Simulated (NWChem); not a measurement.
**the pair BH2F···BH2Cl, step by step**

Wanted: the energy (singlet B2H4ClF, BLYP-D3(0)/def2-TZVP), then the energy (singlet BH2F, BLYP-D3(0)/def2-TZVP), then the energy (singlet BH2Cl, BLYP-D3(0)/def2-TZVP), then a single-point energy (singlet BH2F, BLYP-D3(0)/def2-TZVP), then the energy (singlet BH2Cl, BLYP-D3(0)/def2-TZVP) of B2ClFH4 and its partners. 

The results are computed with NWChem 7.3.0.

### Step 1. The system as given

B2H4ClF has 8 atoms, charge 0, and is taken as a singlet. The two molecules were placed rigidly side by side, at 0.9 times their contact distance; the pair isn't optimised.

Bond lengths: B1–F2 1.317 Å, B5–Cl6 1.733 Å, B1–H3 1.197 Å, B1–H4 1.197 Å, B5–H7 1.190 Å, B5–H8 1.190 Å. Angles: F2–B1–H3 117.8°, F2–B1–H4 117.8°, Cl6–B5–H7 118.1°, Cl6–B5–H8 118.1°, H3–B1–H4 124.4°, H7–B5–H8 123.7°.

### Step 2. A single-point energy at BLYP-D3(0)/def2-TZVP (run 1)

calc.nw reads:

```
start calc
title "B2ClFH4 BLYP"
memory stack 880 mb heap 220 mb global 1100 mb
charge 0

geometry units atomic noautosym nocenter noautoz
 B  -0.07785672  0.02088147 -0.04862265
 F   1.97911017 -0.53224136  1.23773282
 H  -1.93961489 -1.19818085  0.36146681
 H   0.03836144  1.70954074 -1.55055808
 B   1.07687933 -6.12690784 -4.03218422
 Cl  4.14930945 -5.56454424 -5.01731735
 H   0.11892047 -8.07831462 -4.60919320
 H   0.04561799 -4.53984025 -2.81746827
end

basis spherical bse
 * library def2-TZVP
end

dft
 xc becke88 lyp
 disp vdw 3
 grid fine
 convergence energy 1e-08
 iterations 100
 mulliken
 print low
end

task dft energy
```

Launch:

```
nwchem calc.nw > calc.out
```

Standard output:

```text
[...]
 d= 0,ls=0.0,diis     1   -612.1304930914 -7.24D+02  6.47D-03  1.46D+00     2.6
[...]
 d= 0,ls=0.0,diis    11   -612.2266144178 -3.50D-09  2.05D-07  2.70D-09    23.9
         Total DFT energy =     -612.226614417814
      One electron energy =    -1065.546334457741
           Coulomb energy =      389.684363787561
    Exchange-Corr. energy =      -48.278457296132
 Nuclear repulsion energy =      111.917737584457
    Dispersion correction =       -0.003924035959
[...]
      Total Density - Mulliken Population Analysis
     ---------------------------------------------
    Atom       Charge   Shell Charges
 -----------   ------   -------------------------------------------------------
    1 B    5     4.77   0.92  1.05  0.56  0.42  0.07  0.97  0.56  0.06  0.07  0.06  0.03
    2 F    9     9.18   0.77  1.20  0.63  0.94  0.37  2.31  2.04  0.92  0.00  0.01  0.00
    3 H    1     1.03   0.28  0.49  0.25  0.01
    4 H    1     1.03   0.27  0.49  0.25  0.01
    5 B    5     4.88   0.92  1.05  0.57  0.49  0.05  0.96  0.63  0.12  0.04  0.05  0.01
    6 Cl  17    17.10   2.01  0.43  1.53  1.16  0.76  4.19  1.66  1.17  2.76  1.38  0.01  0.03  0.00
    7 H    1     0.99   0.27  0.49  0.22  0.01
    8 H    1     1.02   0.27  0.50  0.24  0.01
[...]
```

Wall time 25 s (1 thread of AMD EPYC 9R45 (Zen 5), shared host); peak memory 0.13 GiB.

### Step 3. BH2F: a single-point energy at BLYP-D3(0)/def2-TZVP (run 2)

sp.nw reads:

```
start sp
title "BFH2"
memory stack 880 mb heap 220 mb global 1100 mb
geometry units angstrom noautosym nocenter noautoz
 B       -0.041200       0.011050      -0.025730
 F        1.047300      -0.281650       0.654980
 H       -1.026400      -0.634050       0.191280
 H        0.020300       0.904650      -0.820520
end
basis "ao basis" spherical bse
 * library def2-TZVP
end
dft
 xc becke88 lyp
 mult 1
 disp vdw 3
 grid fine
 convergence energy 1e-08
 maxiter 100
 mulliken
 noprint "final vectors analysis"
end
task dft energy
```

Launch:

```
nwchem sp.nw > sp.out
```

Standard output:

```text
[...]
          Wavefunction type:  closed shell.
          No. of atoms     :     4
          No. of electrons :    16
[...]
          Charge           :     0
          Spin multiplicity:     1
[...]
          AO basis - number of functions:    74
[...]
              XC Information
              --------------
                    Becke 1988 Exchange Functional  1.000
              Lee-Yang-Parr Correlation Functional  1.000
[...]
 d= 0,ls=0.0,diis     1   -125.9018032296 -1.53D+02  1.04D-02  5.79D-01     0.4
[...]
 d= 0,ls=0.0,diis     8   -125.9569277897  9.73D-09  1.66D-06  1.81D-07     2.4
         Total DFT energy =     -125.956927789671
      One electron energy =     -227.231421404510
           Coulomb energy =       89.349648289727
    Exchange-Corr. energy =      -15.249900138074
 Nuclear repulsion energy =       27.175698340099
    Dispersion correction =       -0.000952876912
[...]
      Total Density - Mulliken Population Analysis
     ---------------------------------------------
    Atom       Charge   Shell Charges
 -----------   ------   -------------------------------------------------------
    1 B    5     4.77   0.92  1.05  0.56  0.41  0.08  0.97  0.56  0.07  0.07  0.06  0.02
    2 F    9     9.19   0.77  1.20  0.63  0.94  0.37  2.31  2.04  0.93  0.00  0.01  0.00
    3 H    1     1.02   0.27  0.49  0.25  0.01
    4 H    1     1.02   0.27  0.49  0.25  0.01
[...]
```

It took 2.9 s on 1 thread of AMD EPYC 9R45 (Zen 5), shared host; peak memory 0.12 GiB.

### Step 4. BH2Cl: the energy at BLYP-D3(0)/def2-TZVP (run 3)

bclh2.nw reads:

```
start bclh2
title "BClH2 BLYP"
memory total 2200 mb

geometry units au noautosym nocenter noautoz
 B      1.07687933    -6.12690784    -4.03218422
 Cl     4.14930945    -5.56454424    -5.01731735
 H      0.11892047    -8.07831462    -4.60919320
 H      0.04561799    -4.53984025    -2.81746827
end

basis spherical bse
 * library def2-TZVP
end

dft
 xc becke88 lyp
 disp vdw 3
 grid fine
 convergence energy 1e-08
 maxiter 100
 mulliken
 print low
end

task dft energy
```

Launch:

```
nwchem bclh2.nw > bclh2.out
```

Standard output:

```text
[...]
 d= 0,ls=0.0,diis     1   -486.2284651309 -5.24D+02  7.26D-03  8.78D-01     0.7
[...]
 d= 0,ls=0.0,diis    10   -486.2685955479 -1.21D-09  1.85D-07  4.20D-10     5.0
         Total DFT energy =     -486.268595547924
      One electron energy =     -744.454648854353
           Coulomb energy =      253.431731219950
    Exchange-Corr. energy =      -33.027523583006
 Nuclear repulsion energy =       37.782998696715
    Dispersion correction =       -0.001153027229
[...]
      Total Density - Mulliken Population Analysis
     ---------------------------------------------
    Atom       Charge   Shell Charges
 -----------   ------   -------------------------------------------------------
    1 B    5     4.90   0.92  1.05  0.57  0.49  0.06  0.97  0.64  0.12  0.04  0.05  0.01
    2 Cl  17    17.11   2.01  0.43  1.53  1.16  0.76  4.19  1.66  1.17  2.76  1.39  0.01  0.03  0.00
    3 H    1     1.00   0.27  0.49  0.22  0.01
    4 H    1     1.00   0.27  0.49  0.22  0.01
[...]
```

Run time: 5.7 s. Hardware: 1 thread of AMD EPYC 9R45 (Zen 5), shared host; peak memory 0.12 GiB.

### Step 5. BH2F among ghost functions: a single-point energy at BLYP-D3(0)/def2-TZVP (with ghost functions) (run 4)

m1.nw reads:

```
start m1
title "BFH2"
memory total 2200 mb

geometry units angstrom noautosym nocenter noautoz
  B    -0.041200    0.011050   -0.025730
  F     1.047300   -0.281650    0.654980
  H    -1.026400   -0.634050    0.191280
  H     0.020300    0.904650   -0.820520
  bqB      0.569860    -3.242220    -2.133740
  bqCl     2.195720    -2.944630    -2.655050
  bqH      0.062930    -4.274860    -2.439080
  bqH      0.024140    -2.402380    -1.490940
end

basis spherical bse
  B library def2-TZVP
  F library def2-TZVP
  H library def2-TZVP
  bqB library B def2-TZVP
  bqCl library Cl def2-TZVP
  bqH library H def2-TZVP
end

dft
  xc becke88 lyp
  disp vdw 3
  grid fine
  convergence energy 1e-08
  iterations 100
  mulliken
  print low
end

task dft
```

Launch:

```
nwchem m1.nw > m1.out
```

Standard output:

```text
[...]
 d= 0,ls=0.0,diis     1   -125.9018647537 -1.53D+02  5.14D-03  5.79D-01     2.1
[...]
 d= 0,ls=0.0,diis     8   -125.9570213513  9.69D-09  8.27D-07  1.81D-07    15.2
         Total DFT energy =     -125.957021351279
      One electron energy =     -227.228813781254
           Coulomb energy =       89.346621732420
    Exchange-Corr. energy =      -15.249574765633
 Nuclear repulsion energy =       27.175698340099
    Dispersion correction =       -0.000952876912
[...]
      Total Density - Mulliken Population Analysis
     ---------------------------------------------
    Atom       Charge   Shell Charges
 -----------   ------   -------------------------------------------------------
    1 B    5     4.76   0.92  1.05  0.56  0.42  0.07  0.97  0.56  0.06  0.07  0.06  0.02
    2 F    9     9.18   0.77  1.20  0.63  0.94  0.37  2.31  2.04  0.92  0.00  0.01  0.00
    3 H    1     1.03   0.27  0.49  0.25  0.01
    4 H    1     1.03   0.27  0.49  0.25  0.01
    5 X    0     0.00   0.00 -0.00  0.00 -0.00  0.00  0.00 -0.00  0.00 -0.00  0.00 -0.00
    6 X    0    -0.00   0.00  0.00 -0.00  0.00 -0.00  0.00 -0.00  0.00 -0.00  0.00 -0.00  0.00 -0.00
    7 X    0    -0.00  -0.00  0.00 -0.00 -0.00
    8 X    0    -0.00   0.00  0.00 -0.00 -0.00
[...]
```

Wall time 16 s (1 thread of AMD EPYC 9R45 (Zen 5), shared host); peak memory 0.14 GiB.

### Step 6. BH2Cl among ghost functions: a single-point energy at BLYP-D3(0)/def2-TZVP (with ghost functions) (run 5)

a.nw reads:

```
start a
title "BClH2 BLYP"
memory stack 880 mb heap 220 mb global 1100 mb

geometry units bohr noautosym nocenter noautoz
B   1.07687933 -6.12690784 -4.03218422
Cl  4.14930945 -5.56454424 -5.01731735
H   0.11892047 -8.07831462 -4.60919320
H   0.04561799 -4.53984025 -2.81746827
bqB     -0.077857     0.020881    -0.048623
bqF      1.979110    -0.532241     1.237733
bqH     -1.939615    -1.198181     0.361467
bqH      0.038361     1.709541    -1.550558
end

basis spherical bse
B library def2-TZVP
Cl library def2-TZVP
H library def2-TZVP
bqB library B def2-TZVP
bqF library F def2-TZVP
bqH library H def2-TZVP
end

dft
xc becke88 lyp
disp vdw 3
grid fine
convergence energy 1e-08
maxiter 100
mulliken
print low
end

task dft energy
```

Launch:

```
nwchem a.nw > a.out
```

Standard output:

```text
[...]
 d= 0,ls=0.0,diis     1   -486.2285028728 -5.24D+02  3.78D-03  8.79D-01     2.4
[...]
 d= 0,ls=0.0,diis    10   -486.2686611623 -1.22D-09  9.57D-08  4.20D-10    20.7
         Total DFT energy =     -486.268661162327
      One electron energy =     -744.452586269876
           Coulomb energy =      253.429379254080
    Exchange-Corr. energy =      -33.027299816017
 Nuclear repulsion energy =       37.782998696715
    Dispersion correction =       -0.001153027229
[...]
      Total Density - Mulliken Population Analysis
     ---------------------------------------------
    Atom       Charge   Shell Charges
 -----------   ------   -------------------------------------------------------
    1 B    5     4.90   0.92  1.05  0.57  0.49  0.06  0.97  0.64  0.12  0.04  0.05  0.01
    2 Cl  17    17.11   2.01  0.43  1.53  1.16  0.76  4.19  1.66  1.17  2.76  1.39  0.01  0.03  0.00
    3 H    1     0.99   0.27  0.49  0.22  0.01
    4 H    1     1.00   0.27  0.49  0.23  0.01
    5 X    0    -0.00   0.00 -0.00  0.00  0.00 -0.00  0.00 -0.00  0.00  0.00 -0.00  0.00
    6 X    0    -0.00   0.00 -0.00  0.00 -0.00 -0.00  0.00 -0.00 -0.00 -0.00 -0.00 -0.00
    7 X    0    -0.00  -0.00  0.00 -0.00  0.00
    8 X    0     0.00   0.00 -0.00  0.00 -0.00
[...]
```

It took 21 s on 1 thread of AMD EPYC 9R45 (Zen 5), shared host; peak memory 0.13 GiB.

### Step 7. Results

```
                                                                                                                 quantity          value
                                                                                run 1, BLYP-D3(0)/def2-TZVP: total energy  -612.22661 Eh
                                                                           run 1, BLYP-D3(0)/def2-TZVP: dispersion energy  -10.30 kJ/mol
                                                                                                       BH2F: total energy  -125.95693 Eh
                                                                                                      BH2F: dipole moment         0.61 D
                                                                                                  BH2F: dispersion energy   -2.50 kJ/mol
                                                                                                      BH2Cl: total energy  -486.26860 Eh
                                                                                                 BH2Cl: dispersion energy   -3.03 kJ/mol
                                                                                 BH2F among ghost functions: total energy  -125.95702 Eh
                                                                            BH2F among ghost functions: dispersion energy   -2.50 kJ/mol
                                                                                BH2Cl among ghost functions: total energy  -486.26866 Eh
                                                                           BH2Cl among ghost functions: dispersion energy   -3.03 kJ/mol
              interaction energy of the rigid parts BH2F and BH2Cl (parts in their own basis; closest atoms 2.66 Å apart)      -0.030 eV
interaction energy of the rigid parts BH2F and BH2Cl (parts in the whole basis, counterpoise; closest atoms 2.66 Å apart)      -0.025 eV
```

What this shows: The interaction energy of the rigid parts BH2F and BH2Cl (parts in their own basis; closest atoms 2.66 Å apart) is −0.03 eV (−2.9 kJ/mol): the parts attract. Without counterpoise this holds the superposition error of the basis. The interaction energy of the rigid parts BH2F and BH2Cl (parts in the whole basis, counterpoise; closest atoms 2.66 Å apart) is −0.03 eV (−2.4 kJ/mol): the parts attract. The basis-set superposition error is 0.4 kJ/mol. Mulliken charges (run 1, BLYP-D3(0)/def2-TZVP) run from -0.18 on F2 to +0.23 on B1. Mulliken charges (BH2F) run from -0.19 on F2 to +0.23 on B1.
